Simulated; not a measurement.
**LiVB2 (element-swapped structure): how the settings move a single-point run**

How sensitive is a single-point run of LiVB2 (element-swapped structure) to its settings? A reference run comes first, then four runs with altered input.

Computed with an electronic-structure code (reference: DFT r2SCAN, plane waves, PAW, scalar-relativistic, no spin polarisation, unless a step's input says otherwise).

## Step 1: Starting point

Symmetry: R-3m, No. 166, trigonal system. The conventional cell has a = 2.808 Å, b = 2.808 Å, c = 14.620 Å, α = 90.00°, β = 90.00°, γ = 120.00°. Around V (site symmetry -3m) lie 6 B at 1.96 Å. Around B (site symmetry 3m) lie 3 V at 1.96 Å and 3 Li at 2.10 Å. Li (site symmetry -3m) is surrounded by 6 B at 2.10 Å.

As a file:

```
V B Li
1.0
     2.80774    0.00000    0.00000
    -1.40387    2.43158    0.00000
    -1.40387    0.81053    4.87317
V B Li
1 2 1
Direct
  0.50000 0.50000 0.50000
  0.24180 0.75820 0.72540
  0.75820 0.24180 0.27460
  0.00000 0.00000 0.00000
```

## Step 2: Reference

The input, input.yaml:

```yaml
crystal:
  lattice:
    - [2.80774045, 0.0, 0.0]
    - [-1.40387023, 2.43158091, 0.0]
    - [-1.40387023, 0.81052731, 4.87316681]
  atoms:
    - { symbol: V, position: [0.5, 0.5, 0.5] }
    - { symbol: B, position: [0.2418, 0.7582, 0.7254] }
    - { symbol: B, position: [0.7582, 0.2418, 0.2746] }
    - { symbol: Li, position: [0.0, 0.0, 0.0] }
  symmetry: { tolerance: 0.0003 }
kpoints:
  mp_grid: { grid: [7, 7, 7], shift: [0, 0, 0] }
magnetization:
  spin_polarized: false
scf:
  occupations: { method: fermi_dirac }
hamiltonian:
  pseudopotentials: { kind: paw }
  xc: r2scan
basis:
  ecutwfc: 500
output:
  forces: true
  stress: true
  eigenvalues: true
```

The run is started by

```bash
$ dft run input.yaml --threads 1 --pin off --max-ram 2560MiB --backend cpu --events-out ev --progress --plain --runs-dir out
```

Standard output (excerpt; [...] marks lines left out):

```text
Warning: crystal.lattice misses the space group found at crystal.symmetry.tolerance 3.0e-4 in a digit that the deck types, which is why this is a warning: making the lattice exact moves one of its numbers by a whole unit of that number's last typed decimal, or more. The operation that it [...]
Warning: RAYON_NUM_THREADS=1 ignored (pool sized by the plan → 1); use --threads N
[...]
Pseudopotentials: kind: paw
Pseudopotential: V, paw, valence charge 13, recommended cutoff 500 eV (meta_gga), V.paw
Pseudopotential: B, paw, valence charge 3, recommended cutoff 500 eV (meta_gga), B.paw
Pseudopotential: Li, paw, valence charge 3, recommended cutoff 500 eV (meta_gga), Li.paw
Functional definition: r2SCAN
[...]
Crystal: 4 atoms, lattice volume = 33.270 Å³
Basis set: ecut = 500 eV, 833 PW (Γ), exchange–correlation on 96×96×160 points (64 copies of the dense FFT grid, shifted against one another)
Bands: 15, of which v1, the nominal top of the filled ones, is band 11 counted from 1 (10 counted from 0)
Symmetry: 12 space group operations
Space group: R-3m (ITA 166), of the structure as read, at distance tolerance 9.6e-4 Å
k-points: 44 of 343
[...]
SCF iter   1: F=—  HF=-3431.906661 eV  |F-HF|=—  |Δ(HF+E_count)|=         —  Δρ=1.23e-2  dr2=5.55e-2  dr2_τ=2.43e-1  ethr=1.77e-3  ⟨swp⟩=4.4  Hψ=3023  notcnv=0
[...]
SCF iter   8: F=-3432.002362 eV  HF=-3432.002362 eV  |F-HF|=4.92e-9  |Δ(HF+E_count)|=   3.21e-7  Δρ=6.63e-6  dr2=4.70e-9  dr2_τ=4.76e-10  ethr=4.55e-10  ⟨swp⟩=5.8  Hψ=2868  notcnv=0
[...]
SCF converged after 8 iterations
Free energy (F): -3432.002362 eV
[...]
E sigma→0 (E₀):  -3431.978451 eV
Entropy (-TS):   -0.047824 eV (-11.956 meV/atom)
Fermi energy:    12.172967 eV
[...]
--- Forces (eV/Å), atoms counted from 1 ---
  atom   1  V      0.00000000     0.00000000     0.00000000
  atom   2  B     -0.00000000     0.00000006     1.79224631
  atom   3  B      0.00000000    -0.00000006    -1.79224631
  atom   4  Li     0.00000000    -0.00000000     0.00000000
[...]
--- Stress (GPa, compression-positive) ---
       52.868716       0.000000       0.000000
        0.000000      52.868716      -0.000000
        0.000000      -0.000000      40.424910
  P = ⅓ Tr σ = 48.7208 GPa (487.208 kbar)
--- Band table (eV; the first three rows and the last of 44) ---
  k-point 0: bands = ["-53.9198", "-34.2259", "-26.7147", "-26.5312", "-26.5312", "0.5282", "5.0553", "6.3306", "9.9179", "9.9179", "13.5624", "13.5624", "15.0184", "16.8615", "17.9212"]
[...]
```

Run time: 2.6 s. Hardware: 1 thread of Intel Xeon 6975P-C (Granite Rapids), shared host; peak memory 0.57 GiB.

## Step 3: Variant: ecutrho_ratio 6

input.yaml: that of step 2 with these lines changed.

```diff
@@ -22,2 +22,3 @@
   ecutwfc: 500
+  ecutrho_ratio: 6
 output:
```

The run is started by

```bash
$ dft run input.yaml --threads 1 --pin off --max-ram 2560MiB --backend cpu --events-out ev --progress --plain --runs-dir out
```

Standard output (excerpt; [...] marks lines left out):

```text
Warning: crystal.lattice misses the space group found at crystal.symmetry.tolerance 3.0e-4 in a digit that the deck types, which is why this is a warning: making the lattice exact moves one of its numbers by a whole unit of that number's last typed decimal, or more. The operation that it [...]
Warning: RAYON_NUM_THREADS=1 ignored (pool sized by the plan → 1); use --threads N
[...]
Pseudopotentials: kind: paw
Pseudopotential: V, paw, valence charge 13, recommended cutoff 500 eV (meta_gga), V.paw
Pseudopotential: B, paw, valence charge 3, recommended cutoff 500 eV (meta_gga), B.paw
Pseudopotential: Li, paw, valence charge 3, recommended cutoff 500 eV (meta_gga), Li.paw
Functional definition: r2SCAN
[...]
Crystal: 4 atoms, lattice volume = 33.270 Å³
Basis set: ecut = 500 eV, 833 PW (Γ), exchange–correlation on 108×108×192 points (64 copies of the dense FFT grid, shifted against one another)
Bands: 15, of which v1, the nominal top of the filled ones, is band 11 counted from 1 (10 counted from 0)
Symmetry: 12 space group operations
[...]
SCF iter   8: F=-3432.002365 eV  HF=-3432.002365 eV  |F-HF|=5.15e-9  |Δ(HF+E_count)|=   3.23e-7  Δρ=6.66e-6  dr2=4.71e-9  dr2_τ=4.71e-10  ethr=4.55e-10  ⟨swp⟩=5.8  Hψ=2870  notcnv=0
[...]
SCF converged after 8 iterations
Free energy (F): -3432.002365 eV
[...]
E sigma→0 (E₀):  -3431.978454 eV
Entropy (-TS):   -0.047824 eV (-11.956 meV/atom)
Fermi energy:    12.172966 eV
[...]
--- Forces (eV/Å), atoms counted from 1 ---
  atom   1  V      0.00000000     0.00000000     0.00000000
  atom   2  B     -0.00000000     0.00000006     1.79224677
  atom   3  B      0.00000000    -0.00000006    -1.79224677
  atom   4  Li     0.00000000    -0.00000000     0.00000000
[...]
--- Stress (GPa, compression-positive) ---
       52.868733       0.000000       0.000000
        0.000000      52.868733      -0.000000
        0.000000      -0.000000      40.424911
  P = ⅓ Tr σ = 48.7208 GPa (487.208 kbar)
--- Band table (eV; the first three rows and the last of 44) ---
  k-point 0: bands = ["-53.9198", "-34.2259", "-26.7147", "-26.5312", "-26.5312", "0.5282", "5.0553", "6.3306", "9.9179", "9.9179", "13.5624", "13.5624", "15.0184", "16.8615", "17.9212"]
[...]
```

Run time: 3.5 s. Hardware: 1 thread of Intel Xeon 6975P-C (Granite Rapids), shared host; peak memory 0.64 GiB.

Changing the numerical grids hardly moves the energy: 0.0 meV/atom.

## Step 4: Changing settings: dr2_threshold 1.0e-08, dispersion d3bj

input.yaml: that of step 2 with these lines changed.

```diff
@@ -17,2 +17,3 @@
   occupations: { method: fermi_dirac }
+  convergence: { dr2_threshold: 1.0e-08 }
 hamiltonian:
@@ -20,2 +21,3 @@
   xc: r2scan
+  dispersion: d3bj
 basis:
@@ -26 +28,5 @@
   eigenvalues: true
+  write_density: true
+  write_potential: true
+  elf: true
+  volumetric_format: npy
```

The run is started by

```bash
$ dft run input.yaml --threads 1 --pin off --max-ram 2560MiB --backend cpu --events-out ev --progress --plain --runs-dir out
```

Standard output (excerpt; [...] marks lines left out):

```text
Warning: crystal.lattice misses the space group found at crystal.symmetry.tolerance 3.0e-4 in a digit that the deck types, which is why this is a warning: making the lattice exact moves one of its numbers by a whole unit of that number's last typed decimal, or more. The operation that it [...]
Warning: the engine holds no damping parameters fitted to this dispersion correction and functional, so the run takes those fitted to r2scan beside the three-body term, which d3bj leaves out (hamiltonian.dispersion, under Limitations)
Warning: output.stress: scf.convergence.dr2_threshold = 1e-8 eV is looser than the 4e-10 eV advised for a printed stress (1e-10 eV for each atom of the cell: 4). What an SCF threshold leaves in a stress goes as its square root, and in the free energy as the threshold itself, and one [...]
Warning: RAYON_NUM_THREADS=1 ignored (pool sized by the plan → 1); use --threads N
[...]
Pseudopotentials: kind: paw
Pseudopotential: V, paw, valence charge 13, recommended cutoff 500 eV (meta_gga), V.paw
Pseudopotential: B, paw, valence charge 3, recommended cutoff 500 eV (meta_gga), B.paw
Pseudopotential: Li, paw, valence charge 3, recommended cutoff 500 eV (meta_gga), Li.paw
Functional definition: r2SCAN
[...]
Crystal: 4 atoms, lattice volume = 33.270 Å³
[...]
Bands: 15, of which v1, the nominal top of the filled ones, is band 11 counted from 1 (10 counted from 0)
Symmetry: 12 space group operations
Space group: R-3m (ITA 166), of the structure as read, at distance tolerance 9.6e-4 Å
k-points: 44 of 343
[...]
SCF iter   1: F=—  HF=-3432.651470 eV  |F-HF|=—  |Δ(HF+E_count)|=         —  Δρ=1.23e-2  dr2=5.55e-2  dr2_τ=2.43e-1  ethr=1.77e-3  ⟨swp⟩=4.4  Hψ=3023  notcnv=0
[...]
SCF iter   9: F=-3432.747171 eV  HF=-3432.747171 eV  |F-HF|=7.59e-11  |Δ(HF+E_count)|=   6.03e-9  Δρ=1.25e-6  dr2=4.72e-10  dr2_τ=1.62e-11  ethr=2.14e-11  ⟨swp⟩=4.9  Hψ=3301  notcnv=0
[...]
SCF converged after 9 iterations
Free energy (F): -3432.747171 eV
[...]
E sigma→0 (E₀):  -3432.723259 eV
Entropy (-TS):   -0.047823 eV (-11.956 meV/atom)
Fermi energy:    12.172979 eV
[...]
--- Forces (eV/Å), atoms counted from 1 ---
  atom   1  V      0.00000000     0.00000000     0.00000000
  atom   2  B     -0.00000000     0.00000006     1.79377386
  atom   3  B      0.00000000    -0.00000006    -1.79377386
  atom   4  Li     0.00000000     0.00000000     0.00000000
[...]
--- Stress (GPa, compression-positive) ---
       49.255774       0.000000       0.000000
        0.000000      49.255774      -0.000000
        0.000000      -0.000000      36.784840
  P = ⅓ Tr σ = 45.0988 GPa (450.988 kbar)
--- Band table (eV; the first three rows and the last of 44) ---
  k-point 0: bands = ["-53.9198", "-34.2258", "-26.7147", "-26.5312", "-26.5312", "0.5282", "5.0553", "6.3306", "9.9179", "9.9179", "13.5625", "13.5625", "15.0184", "16.8615", "17.9212"]
[...]
```

It took 3.2 s on 1 thread of Intel Xeon 6975P-C (Granite Rapids), shared host; peak memory 0.58 GiB.

The energy moves by -186.2 meV/atom, nearly all of it the dispersion term itself (-186.2 meV/atom); that offset belongs to the model and is no gain or loss of stability; the pressure goes from 48.7 to 45.1 GPa. The damping parameters are borrowed, as the log notes.

## Step 5: Changed: symmetry.detect false, tolerance left out

input.yaml: that of step 2 with these lines changed.

```diff
@@ -10,3 +10,3 @@
     - { symbol: Li, position: [0.0, 0.0, 0.0] }
-  symmetry: { tolerance: 0.0003 }
+  symmetry: { detect: false }
 kpoints:
@@ -26 +26,5 @@
   eigenvalues: true
+  write_density: true
+  write_potential: true
+  elf: true
+  volumetric_format: npy
```

The run is started by

```bash
$ dft run input.yaml --threads 1 --pin off --max-ram 2560MiB --backend cpu --events-out ev --progress --plain --runs-dir out
```

Standard output (excerpt; [...] marks lines left out):

```text
Warning: RAYON_NUM_THREADS=1 ignored (pool sized by the plan → 1); use --threads N
[...]
Pseudopotentials: kind: paw
Pseudopotential: V, paw, valence charge 13, recommended cutoff 500 eV (meta_gga), V.paw
Pseudopotential: B, paw, valence charge 3, recommended cutoff 500 eV (meta_gga), B.paw
Pseudopotential: Li, paw, valence charge 3, recommended cutoff 500 eV (meta_gga), Li.paw
Functional definition: r2SCAN
[...]
Crystal: 4 atoms, lattice volume = 33.270 Å³
Basis set: ecut = 500 eV, 833 PW (Γ), exchange–correlation on 96×96×160 points (64 copies of the dense FFT grid, shifted against one another)
Bands: 15, of which v1, the nominal top of the filled ones, is band 11 counted from 1 (10 counted from 0)
Symmetry: 1 space group operations
k-points: 172 of 343 (time reversal used)
[...]
SCF converged after 9 iterations
Free energy (F): -3432.002362 eV
[...]
E sigma→0 (E₀):  -3431.978451 eV
Entropy (-TS):   -0.047823 eV (-11.956 meV/atom)
Fermi energy:    12.172974 eV
[...]
--- Forces (eV/Å), atoms counted from 1 ---
  atom   1  V     -0.00000000     0.00000002    -0.00040144
  atom   2  B     -0.00000023     0.00000948     1.79230760
  atom   3  B      0.00000025    -0.00000946    -1.79220552
  atom   4  Li    -0.00000002     0.00000000     0.00025675
[...]
--- Stress (GPa, compression-positive) ---
       52.868954       0.000001       0.000001
        0.000001      52.868562       0.000298
        0.000001       0.000290      40.424829
  P = ⅓ Tr σ = 48.7208 GPa (487.208 kbar)
--- Band table (eV; the first three rows and the last of 172) ---
  k-point 0: bands = ["-53.9198", "-34.2258", "-26.7147", "-26.5312", "-26.5312", "0.5282", "5.0553", "6.3306", "9.9178", "9.9179", "13.5624", "13.5624", "15.0184", "16.8615", "17.9212"]
[...]
```

It took 15 s on 1 thread of Intel Xeon 6975P-C (Granite Rapids), shared host; peak memory 0.67 GiB.

The changed use of symmetry doesn't alter the result here (within 0.5 meV/atom).

## Step 6: Changing settings: ecutwfc 29.4 Ry

input.yaml: that of step 2 with these lines changed.

```diff
@@ -21,3 +21,3 @@
 basis:
-  ecutwfc: 500
+  ecutwfc: "29.4 Ry"
 output:
```

The run is started by

```bash
$ dft run input.yaml --threads 1 --pin off --max-ram 2560MiB --backend cpu --events-out ev --progress --plain --runs-dir out
```

Standard output (excerpt; [...] marks lines left out):

```text
Warning: crystal.lattice misses the space group found at crystal.symmetry.tolerance 3.0e-4 in a digit that the deck types, which is why this is a warning: making the lattice exact moves one of its numbers by a whole unit of that number's last typed decimal, or more. The operation that it [...]
Warning: basis.ecutwfc = 400.00737781602356 eV is below the records' recommended 500 eV, and the density's cutoff is lower with it unless basis.ecutrho_ratio is high enough to keep the records' density cutoff: compare with a run at a higher cutoff
Warning: RAYON_NUM_THREADS=1 ignored (pool sized by the plan → 1); use --threads N
[...]
Pseudopotentials: kind: paw
Pseudopotential: V, paw, valence charge 13, recommended cutoff 500 eV (meta_gga), V.paw
Pseudopotential: B, paw, valence charge 3, recommended cutoff 500 eV (meta_gga), B.paw
Pseudopotential: Li, paw, valence charge 3, recommended cutoff 500 eV (meta_gga), Li.paw
Functional definition: r2SCAN
[...]
Crystal: 4 atoms, lattice volume = 33.270 Å³
Basis set: ecut = 400.00737781602356 eV, 609 PW (Γ), exchange–correlation on 80×80×144 points (64 copies of the dense FFT grid, shifted against one another)
[...]
Space group: R-3m (ITA 166), of the structure as read, at distance tolerance 9.6e-4 Å
k-points: 44 of 343
[...]
SCF iter   1: F=—  HF=-3431.895992 eV  |F-HF|=—  |Δ(HF+E_count)|=         —  Δρ=1.22e-2  dr2=5.49e-2  dr2_τ=2.42e-1  ethr=1.77e-3  ⟨swp⟩=4.5  Hψ=3030  notcnv=0
[...]
SCF iter   8: F=-3431.991593 eV  HF=-3431.991593 eV  |F-HF|=1.00e-10  |Δ(HF+E_count)|=   2.39e-7  Δρ=4.95e-6  dr2=4.03e-9  dr2_τ=3.34e-10  ethr=4.55e-10  ⟨swp⟩=5.3  Hψ=2807  notcnv=0
[...]
SCF converged after 8 iterations
Free energy (F): -3431.991593 eV
[...]
E sigma→0 (E₀):  -3431.967679 eV
Entropy (-TS):   -0.047826 eV (-11.957 meV/atom)
Fermi energy:    12.174332 eV
[...]
--- Forces (eV/Å), atoms counted from 1 ---
  atom   1  V      0.00000000    -0.00000000     0.00000000
  atom   2  B     -0.00000000     0.00000006     1.79349739
  atom   3  B      0.00000000    -0.00000006    -1.79349739
  atom   4  Li    -0.00000000     0.00000000     0.00000000
[...]
--- Stress (GPa, compression-positive) ---
       52.866541       0.000000       0.000000
        0.000000      52.866541      -0.000000
        0.000000      -0.000000      40.440200
  P = ⅓ Tr σ = 48.7244 GPa (487.244 kbar)
--- Band table (eV; the first three rows and the last of 44) ---
  k-point 0: bands = ["-53.9171", "-34.2253", "-26.7116", "-26.5281", "-26.5281", "0.5289", "5.0565", "6.3317", "9.9190", "9.9190", "13.5640", "13.5640", "15.0200", "16.8623", "17.9222"]
[...]
```

It took 2.1 s on 1 thread of Intel Xeon 6975P-C (Granite Rapids), shared host; peak memory 0.53 GiB.

Changing the cutoff moves the energy by +2.7 meV/atom. The lower cutoff gives the higher energy: the smaller basis describes the state less well. The log warns that the cutoff is under what these potentials recommend, so the shift is basis error.

## Step 7: Comparison

```
                                         run     ending                                     energy change  pressure (GPa)  gap (eV)  force (eV/Å)  cycles   time
                                   reference  converged                                                 0            48.7      0.00          1.79       8  2.6 s
                          1: ecutrho_ratio 6  converged                                      0.0 meV/atom            48.7      0.00          1.79       8  3.5 s
   2: dr2_threshold 1.0e-08, dispersion d3bj  converged  -186.2 meV/atom (offset of the dispersion model)            45.1      0.00          1.79       9  3.2 s
3: symmetry.detect false, tolerance left out  converged                                      0.0 meV/atom            48.7      0.00          1.79       9   15 s
                          4: ecutwfc 29.4 Ry  converged                                     +2.7 meV/atom            48.7      0.00          1.79       8  2.1 s
```

Times don't compare one to one where runs were asked for different outputs or read a saved state (see the inputs); cycles may leave out searches for a lower state.

Residual by cycle in the longest SCF loop of each run; runs are numbered as in the table. The quantity is the density residual dr2, in eV.

```
cycle  reference    run 1    run 2    run 3    run 4
    1     0.0555   0.0555   0.0555   0.0555   0.0549
    2    0.00865  0.00864  0.00865  0.00865  0.00893
    3     0.0132   0.0133   0.0132   0.0132  0.00746
    4     6.9e-4   6.8e-4   6.9e-4   6.8e-4   4.7e-4
    5     5.3e-5   5.3e-5   5.3e-5   5.4e-5   2.7e-5
    6     2.2e-5   2.2e-5   2.2e-5   2.2e-5   1.5e-5
    7     2.9e-7   3.0e-7   2.9e-7   3.0e-7   2.0e-7
    8     4.7e-9   4.7e-9   4.7e-9   2.5e-7   4.0e-9
    9          -        -  4.7e-10   2.3e-8        -
```

What this shows: Of the converged runs whose energies compare with the reference's, «ecutwfc 29.4 Ry» moves the energy most (+2.7 meV/atom). Run 4 ran under the cutoff that the potentials recommend, as the log warns, so basis error is mixed into its values. The structure is not at rest: the sound run finds 49 GPa, so these are no properties of the relaxed crystal. The reference leaves spin out although V can carry a moment, so its state need not be the lowest.

The reference is no final answer either: its mesh is coarse for a cell with so small a gap or none; the structure is made up and not relaxed.
